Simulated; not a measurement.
# TePtSe: what a guessed cell relaxes into, part 2 of 2

Aim: relax a trial structure of TePtSe and see where it ends.

DFT PBE, scalar-relativistic, plane waves, PAW. Earlier steps stand in the parts before.

## Step 5: Another rough relaxation

The end of the coarse run is made exact in the group found at a tolerance of 0.06 Å and reduced to its primitive cell.

input.yaml

```yaml
crystal:
  lattice:
    - [3.5289541845, 0.0, 0.0]
    - [0.0, 3.5289541845, 0.0]
    - [0.0, 0.0, 5.9670677358]
  atoms:
    - { symbol: Te, position: [0.5, 0.5, 0.5] }
    - { symbol: Pt, position: [0.0, 0.0, 0.0] }
    - { symbol: Se, position: [0.5, 0.5, 0.0] }
basis:
  ecutwfc: 420
kpoints:
  mp_grid: { grid: [6, 6, 4] }
hamiltonian:
  xc: pbe
scf:
  occupations: { method: gaussian, width: 0.1 }
  lower_state_search: "off"
output:
  forces: true
  stress: true
  eigenvalues: true
relax:
  adjacent_minimum: "off"
  f_tol: 0.04
  max_steps: 70
  cell: { stress_tol: 0.4 }
```

On the command line:

```console
$ dft run input.yaml --threads 1 --pin off --max-ram 2560MiB --backend cpu --events-out ev --progress --plain --runs-dir out
```

Log, cut to the lines that bear on the results:

```text
[...]
relax step   4: F+E_penalty+E_count = -24971.13989437 eV  Δ(F+E_penalty+E_count) = -6.317e-5 eV  max|allowed force component| = 4.260e-29 eV/Å  Δτ_max = 0.0000 Å  P = +0.138 GPa  Ω = 74.324 Å³  stress off target by 2.71e-1 GPa  SCF on the basis re-selected at this cell (its energy is not [...]
SCF converged after 4 iterations
Free energy (F): -24971.139894 eV
[...]
E sigma→0 (E₀):  -24971.133860 eV
[...]
  cell:  # Å, volume = 74.3238 Å³
    - [3.553850549240954, 1.0507890207076272e-33, -3.192782024457791e-33]
    - [1.2124488700472621e-33, 3.553850549240954, -1.6165984933963495e-34]
    - [-4.2369058710903144e-33, -2.7334876587679446e-34, 5.884773381699294]
  atoms:
    - { symbol: Te, position: [0.4999999999999999, 0.4999999999999999, 0.5] }
    - { symbol: Pt, position: [3.322827132465057e-34, 1.2791036865776525e-35, -2.5215614028065046e-37] }
    - { symbol: Se, position: [0.4999999999999999, 0.4999999999999999, -2.5215614028063405e-37] }
```

Wall time 51 s (1 thread of Intel Xeon at 2.50GHz (Skylake/Cascade Lake), shared host); peak memory 0.42 GiB.

## Step 6: Spin check on a coarse mesh

input.yaml

```yaml
crystal:
  lattice:
    - [3.5538505492, 0.0, 0.0]
    - [0.0, 3.5538505492, 0.0]
    - [0.0, 0.0, 5.8847733817]
  atoms:
    - { symbol: Te, position: [0.5, 0.5, 0.5] }
    - { symbol: Pt, position: [0.0, 0.0, 0.0], spin: 1.0 }
    - { symbol: Se, position: [0.5, 0.5, 0.0] }
basis:
  ecutwfc: 420
kpoints:
  mp_grid: { grid: [6, 6, 4] }
hamiltonian:
  xc: pbe
scf:
  occupations: { method: gaussian, width: 0.1 }
  lower_state_search: "off"
output:
  forces: true
  stress: true
  eigenvalues: true
  populations: true
magnetization:
  spin_polarized: true
```

On the command line:

```console
$ dft run input.yaml --threads 1 --pin off --max-ram 2560MiB --backend cpu --events-out ev --progress --plain --runs-dir out
```

Log, cut to the lines that bear on the results:

```text
[...]
SCF converged after 17 iterations
Magnetization: 0.0000 μB (25.0000 up, 25.0000 down)
Absolute magnetization: 0.0000 μB (∫|ρ↑−ρ↓|, with the PAW one-centre terms)
Spin contamination: 0.0000 ħ² per cell (⟨S²⟩ above its minimum at these occupations)
Per-site moments (μB) at R_I (Å): [(1.2939335083066328e-5, 1.213734509975625), (1.2139047463829796e-6, 1.0365926268484282), (-7.860951212898375e-8, 1.0365926268484282)]
[...]
--- Stress (GPa, compression-positive) ---
        0.071017       0.000000       0.000000
        0.000000       0.071017       0.000000
        0.000000       0.000000       0.271166
  P = ⅓ Tr σ = 0.1377 GPa (1.377 kbar)
--- Band table (eV; the first three rows and the last of 60) ---
[...]
--- Löwdin populations: 3 sites ---
  site symbol       q [e]    m [muB]
     0     Te     15.9015     0.0000
     1     Pt     17.9048     0.0000
     2     Se     16.0253    -0.0000
  spilling = 0.003366 (of n_electrons = 50.000000)
```

Wall time 40 s (1 thread of Intel Xeon at 2.50GHz (Skylake/Cascade Lake), shared host); peak memory 0.44 GiB.

Per atom:

| atom | Löwdin electrons |
| --- | --- |
| Te1 | 15.90 |
| Pt2 | 17.91 |
| Se3 | 16.03 |

The Löwdin counts miss 0.17 of the 50 electrons, which the atomic orbitals do not span, so they are no charges.

The same cell is solved with trial moments on Pt. The largest site moment that stays is 0.00 μB and the cell's total 0.00 μB. The workflow keeps spin only above 0.25 μB on a site, so the next run goes without spin.

## Step 7: Final relaxation

The end of the coarse run is made exact in the group found at a tolerance of 0.06 Å and reduced to its primitive cell.

input.yaml

```yaml
crystal:
  lattice:
    - [3.5538505492, 0.0, 0.0]
    - [0.0, 3.5538505492, 0.0]
    - [0.0, 0.0, 5.8847733817]
  atoms:
    - { symbol: Te, position: [0.5, 0.5, 0.5] }
    - { symbol: Pt, position: [0.0, 0.0, 0.0] }
    - { symbol: Se, position: [0.5, 0.5, 0.0] }
basis:
  ecutwfc: 420
kpoints:
  mp_grid: { grid: [14, 14, 8] }
hamiltonian:
  xc: pbe
scf:
  occupations: { method: gaussian, width: 0.1 }
output:
  forces: true
  stress: true
  eigenvalues: true
  write_density: true
  write_potential: true
  elf: true
  volumetric_format: npy
relax:
  adjacent_minimum: "off"
  f_tol: 0.01
  max_steps: 80
  cell: { stress_tol: 0.05 }
```

On the command line:

```console
$ dft run input.yaml --threads 1 --pin off --max-ram 2560MiB --backend cpu --events-out ev --progress --plain --runs-dir out
```

Log, cut to the lines that bear on the results:

```text
Warning: RAYON_NUM_THREADS=1 ignored (pool sized by the plan → 1); use --threads N
[...]
[... 5 set-up lines as earlier in the session ...]
[...]
Crystal: 3 atoms, lattice volume = 74.324 Å³
[...]
  F+E_penalty+E_count = -24971.16539027 eV   max|allowed force component| = 9.729e-30 eV/Å   (the final SCF, on the basis selected at the relaxed cell)
  cell:  # Å, volume = 74.7238 Å³
    - [3.5548525010348335, -5.087217583306237e-35, 0.0]
    - [-5.087217583306237e-35, 3.5548525010348335, 0.0]
    - [0.0, 0.0, 5.913105948296318]
  atoms:
    - { symbol: Te, position: [0.5, 0.5, 0.5] }
    - { symbol: Pt, position: [2.187468455922559e-36, 5.909693005919817e-37, 0.0] }
    - { symbol: Se, position: [0.5, 0.5, 0.0] }
```

Wall time 4.6 min (1 thread of Intel Xeon at 2.50GHz (Skylake/Cascade Lake), shared host); peak memory 0.61 GiB.

Relaxation path:

```
step  E - E(step 1) (eV/cell)  largest force component (eV/Å)  pressure (GPa)  volume (Å³)
   1                   0.0000                          0.0000            0.28        74.32
   2                  -0.0004                          0.0000           -0.07        74.73
   3                  -0.0005                          0.0000           -0.02        74.72
   4                  -0.0005                          0.0000            0.00        74.72
   5                  -0.0005                          0.0000            0.00        74.72
```

Step 1 is the start. Step 5 repeats the geometry before it on a plane-wave basis chosen anew for that cell, so its energy need not be comparable with the rows above.

|  | before | after | change |
| --- | --- | --- | --- |
| a (Å) | 3.554 | 3.555 | 0.0 % |
| b (Å) | 3.554 | 3.555 | 0.0 % |
| c (Å) | 5.885 | 5.913 | +0.5 % |
| volume (Å³/atom) | 24.77 | 24.91 | +0.5 % |
| shortest distance (Å) | 2.513 | 2.514 | 0.0 % |
| space group (0.01 Å) | P4/mmm | P4/mmm | same |

The run keeps the 16 symmetry operations of the start, so it could not have lowered the symmetry.

Density in a lattice plane of the grid's cell (edges 3.55 and 5.91 Å, at 0.500 of the third edge), which holds Te and Se.

Ten even steps from '0' (0.04 e/Å³) to '9' (45.41 e/Å³):
```
00000024200000
00000000000000
00000000000000
00000000000000
00000000000000
00000000000000
00000000000000
00000000000000
00000022200000
00000123210000
00000022200000
00000000000000
00000000000000
00000000000000
00000000000000
00000000000000
00000000000000
00000000000000
00000024200000
00000159510000
```
Columns run along the first of these edges and rows up along the second, over one cell in 14 and 20 even steps from the bottom left corner. Atoms in the plane (fractional): Te at (0.50, 0.50), Se at (0.50, 0.00).

ELF in the same plane.

Ten even steps from '0' (0.02) to '9' (0.74):
```
11489853589841
01369999999631
00247899987420
00124678764210
00013456543100
00245666665420
12577666667752
34776532356774
46876300036786
46875105015786
46876300036786
34776532356774
12577666667752
00245666665420
00013456543100
00124678764210
00247899987420
01369999999631
11489853589841
12589731379852
```
Columns run along the first of these edges and rows up along the second, over one cell in 14 and 20 even steps from the bottom left corner. Atoms in the plane (fractional): Te at (0.50, 0.50), Se at (0.50, 0.00).

Both are smooth fields of the valence electrons: close to the nuclei they are not physical.

The highest ELF values outside the cores: 0.78 in the shell around Se, 0.8 Å from Se; 0.65 beside Te, off the lines to its neighbours, 1.3 Å from Te; 0.52 on the Te–Se line, 1.2 Å from Te.

## Step 8: Summary of results

The summary covers parts 1 to 2. Changes of volume or cell count from the first structure of part 1.

| quantity | value |
| --- | --- |
| symmetry at the end (tolerance 0.05 Å) | space group P4/mmm (No. 123) |
| conventional cell | a = 3.555 Å, b = 3.555 Å, c = 5.913 Å, α = 90.00°, β = 90.00°, γ = 90.00° |
| volume | 24.91 Å³/atom |
| energy over the elements | +0.30 eV/atom |
| gap on the mesh | none (metal) |

**Reading.** The space group P4/mmm (No. 123) is kept, and the volume per atom shrinks by 3.8 % from the first guess. With a positive formation energy it can't be a ground state. No finished test with a distortion of lower symmetry is shown, so the end may be a saddle point. Spin-orbit coupling is left out for Pt, Te. Other magnetic orders were not searched.
